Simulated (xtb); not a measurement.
**GFN1-xTB run of C3H10AlO− (SMILES CC(C)[O][AlH3-])**

Aim: the energy change on altering one bond length of C3H10AlO− at GFN1-xTB, from 2 runs. 

The calculation is run with xtb 6.7.1.

1 further run of the same task is left out (set aside as unsound or not needed).

## Step 1: Starting point

The species is C3H10AlO− (15 atoms), meant as a singlet with charge -1. As SMILES, `CC(C)[O][AlH3-]`. The shape comes from GFN2-xTB, which is rough for such elements, and wasn't checked as a minimum. This is one conformer, not always the lowest.

Bond lengths: C1–C2 1.536 Å, C2–C3 1.536 Å, C2–O4 1.365 Å, O4–Al5 1.693 Å, C1–H6 1.087 Å, C1–H7 1.087 Å, C1–H8 1.090 Å, C2–H9 1.111 Å, C3–H10 1.087 Å, C3–H11 1.088 Å, C3–H12 1.090 Å, Al5–H13 1.623 Å, Al5–H14 1.622 Å, Al5–H15 1.620 Å. Some angles: C1–C2–C3 109.8°, C1–C2–O4 111.0°, C3–C2–O4 110.9°, C2–O4–Al5 175.1°, C1–C2–H9 107.7°, C3–C2–H9 107.8°, O4–C2–H9 109.6°, C2–C1–H6 109.2°, C2–C1–H7 109.0°, C2–C1–H8 111.2°.

## Step 2: Energy and forces at GFN1-xTB

Input file .CHRG:

```
-1
```

Input file .UHF:

```
0
```

Input file geom.xyz:

```xyz
15

C     -0.86318    -1.52476     0.03877
C     -0.20667    -0.28899     0.67330
C      1.24058    -0.61582     1.07219
O     -0.24850     0.77718    -0.17786
Al    -0.22047     2.02162    -1.32569
H     -1.88011    -1.27735    -0.25574
H     -0.30879    -1.80159    -0.85484
H     -0.87868    -2.36354     0.73535
H     -0.76765    -0.04685     1.60102
H      1.69208     0.25976     1.53209
H      1.80701    -0.85933     0.17620
H      1.27729    -1.45333     1.76917
H      1.21387     1.98940    -2.08430
H     -1.43546     1.76448    -2.36828
H     -0.42132     3.41911    -0.53139
```

On the command line:

```bash
$ xtb --gfn 1 --json --grad --parallel 1 -- geom.xyz > geom.out
```

Output:

```text
* xtb version 6.7.1
[...]
          :  # basis functions                  46          :
[...]
          :  # electrons                        32          :
[...]
          :  Hamiltonian                  GFN1-xTB          :
[...]
          :  net charge                         -1          :
          :  unpaired electrons                  0          :
[...]
   *** convergence criteria satisfied after 10 iterations ***
[...]
         ::                     SUMMARY                     ::
         :::::::::::::::::::::::::::::::::::::::::::::::::::::
         :: total energy             -18.027366719898 Eh    ::
         :: gradient norm              0.044926776638 Eh/a0 ::
         :: HOMO-LUMO gap              5.829234971441 eV    ::
         ::.................................................::
         :: SCC energy               -18.191687366458 Eh    ::
         :: -> electrostatic           0.163429495204 Eh    ::
         :: repulsion energy           0.169060433129 Eh    ::
         :: dispersion energy         -0.004739786570 Eh    ::
         :: halogen bond corr.         0.000000000000 Eh    ::
         :: add. restraining           0.000000000000 Eh    ::
         :: total charge              -1.000000000000 e     ::
         :::::::::::::::::::::::::::::::::::::::::::::::::::::
[...]
        16        2.0000           -0.2038956              -5.5483 (HOMO)
        17                          0.0103249               0.2810 (LUMO)
[...]
     #   Z sym  total        # sym  WBO       # sym  WBO       # sym  WBO
 ---------------------------------------------------------------------------
     1   6 C    3.992 --     8 H    0.990     7 H    0.985     6 H    0.984
                             2 C    0.984
     2   6 C    3.961 --     4 O    1.020     3 C    0.984     1 C    0.984
                             9 H    0.966
     3   6 C    3.992 --    12 H    0.990    11 H    0.985    10 H    0.984
                             2 C    0.984
     4   8 O    2.106 --     2 C    1.020     5 Al   0.940
     5  13 Al   3.537 --     4 O    0.940    15 H    0.861    14 H    0.861
                            13 H    0.860
     6   1 H    1.012 --     1 C    0.984
     7   1 H    1.010 --     1 C    0.985
     8   1 H    1.009 --     1 C    0.990
     9   1 H    1.016 --     2 C    0.966
[...]
          | TOTAL ENERGY              -18.027366719898 Eh   |
          | GRADIENT NORM               0.044926776638 Eh/α |
          | HOMO-LUMO GAP               5.829234971441 eV   |
           -------------------------------------------------
[...]
```

Standard error:

```text
normal termination of xtb
```

It took 0.088 s on 1 thread of Intel Xeon Platinum 8175M at 2.50GHz (Skylake/Cascade Lake), shared host.

## Step 3: The distorted shape at the same level

.CHRG is that of step 2.

.UHF is that of step 2.

Input file mol.coord:

```
$coord
     -0.783128962211     -3.247426315029     -1.329188002635  c
      0.457495135867     -0.912159462000     -0.130100084776  c
      3.192401269732     -1.529778651312      0.623692769076  c
      0.378447892074      1.102609840292     -1.738559373012  o
      0.431416915348      3.454260618821     -3.907643710642  al
     -2.704848150126     -2.779889174535     -1.885731243598  h
      0.264516304021     -3.770559198109     -3.017866164862  h
     -0.812419717142     -4.832490793843     -0.012842578743  h
     -1.450648259569     -0.088533668939      3.025489320048  h
      4.045612615001      0.124827748888      1.492777813791  h
      4.262798838504     -1.989945859919     -1.069482941327  h
      3.261773115767     -3.112443177947      1.940794083418  h
      3.141926684943      3.393373643086     -5.341208846044  h
     -1.864581428811      2.968336443135     -5.877853270915  h
      0.051865423216      6.095133980725     -2.406634249851  h
$end
```

On the command line:

```bash
$ xtb mol.coord --gfn 1 --json --grad > mol.out
```

Output:

```text
* xtb version 6.7.1
[...]
          :  # basis functions                  46          :
[...]
          :  # electrons                        32          :
[...]
          :  Hamiltonian                  GFN1-xTB          :
[...]
          :  net charge                         -1          :
          :  unpaired electrons                  0          :
[...]
   *** convergence criteria satisfied after 11 iterations ***
[...]
         ::                     SUMMARY                     ::
         :::::::::::::::::::::::::::::::::::::::::::::::::::::
         :: total energy             -17.924966808928 Eh    ::
         :: gradient norm              0.109584341336 Eh/a0 ::
         :: HOMO-LUMO gap              2.343810597031 eV    ::
         ::.................................................::
         :: SCC energy               -18.074861595082 Eh    ::
         :: -> electrostatic           0.151115276365 Eh    ::
         :: repulsion energy           0.154976097720 Eh    ::
         :: dispersion energy         -0.005081311565 Eh    ::
         :: halogen bond corr.         0.000000000000 Eh    ::
         :: add. restraining           0.000000000000 Eh    ::
         :: total charge              -1.000000000000 e     ::
         :::::::::::::::::::::::::::::::::::::::::::::::::::::
[...]
        16        2.0000           -0.2161734              -5.8824 (HOMO)
        17                         -0.1300400              -3.5386 (LUMO)
[...]
     #   Z sym  total        # sym  WBO       # sym  WBO       # sym  WBO
 ---------------------------------------------------------------------------
     1   6 c    3.995 --     2 c    0.994     8 h    0.990     6 h    0.982
                             7 h    0.974
     2   6 c    3.909 --     4 o    1.147     3 c    0.994     1 c    0.994
                             9 h    0.701
     3   6 c    3.995 --     2 c    0.994    12 h    0.990    10 h    0.982
                            11 h    0.973
     4   8 o    2.223 --     2 c    1.147     5 al   0.849     9 h    0.125
     5  13 al   3.497 --    14 h    0.862    15 h    0.860    13 h    0.854
                             4 o    0.849
     6   1 h    1.017 --     1 c    0.982
     7   1 h    1.010 --     1 c    0.974
     8   1 h    1.017 --     1 c    0.990
     9   1 h    0.942 --     2 c    0.701     4 o    0.125
[...]
          | TOTAL ENERGY              -17.924966808928 Eh   |
          | GRADIENT NORM               0.109584341336 Eh/α |
          | HOMO-LUMO GAP               2.343810597031 eV   |
           -------------------------------------------------
[...]
```

Standard error:

```text
normal termination of xtb
```

Run time: 0.093 s. Hardware: 1 thread of Intel Xeon Platinum 8175M at 2.50GHz (Skylake/Cascade Lake), shared host.

## Step 4: Outcome

At GFN1-xTB:

| quantity | value |
| --- | --- |
| first shape: total energy | -18.02737 Eh |
| first shape: HOMO energy | -5.55 eV |
| first shape: LUMO energy | 0.28 eV |
| first shape: HOMO–LUMO gap | 5.83 eV |
| first shape: dispersion energy | -12.44 kJ/mol |
| first shape: largest force on an atom | 1.946 eV/Å |
| distorted shape: total energy | -17.92497 Eh |
| distorted shape: HOMO energy | -5.88 eV |
| distorted shape: LUMO energy | -3.54 eV |
| distorted shape: HOMO–LUMO gap | 2.34 eV |
| distorted shape: dispersion energy | -13.34 kJ/mol |
| distorted shape: largest force on an atom | 3.691 eV/Å |
| energy change with the C2–H9 bond stretched from 1.111 to 1.999 Å | 2.786 eV |

What this shows: With the C2–H9 bond stretched from 1.111 to 1.999 Å the energy rises by 2.79 eV (64 kcal/mol). The first shape isn't relaxed at this level, so the change isn't measured from a minimum. The largest force (first shape) is 1.95 eV/Å: the shape isn't a stationary point for this species at this level. Mulliken charges (distorted shape) run from -0.47 on O4 to +0.28 on C2.
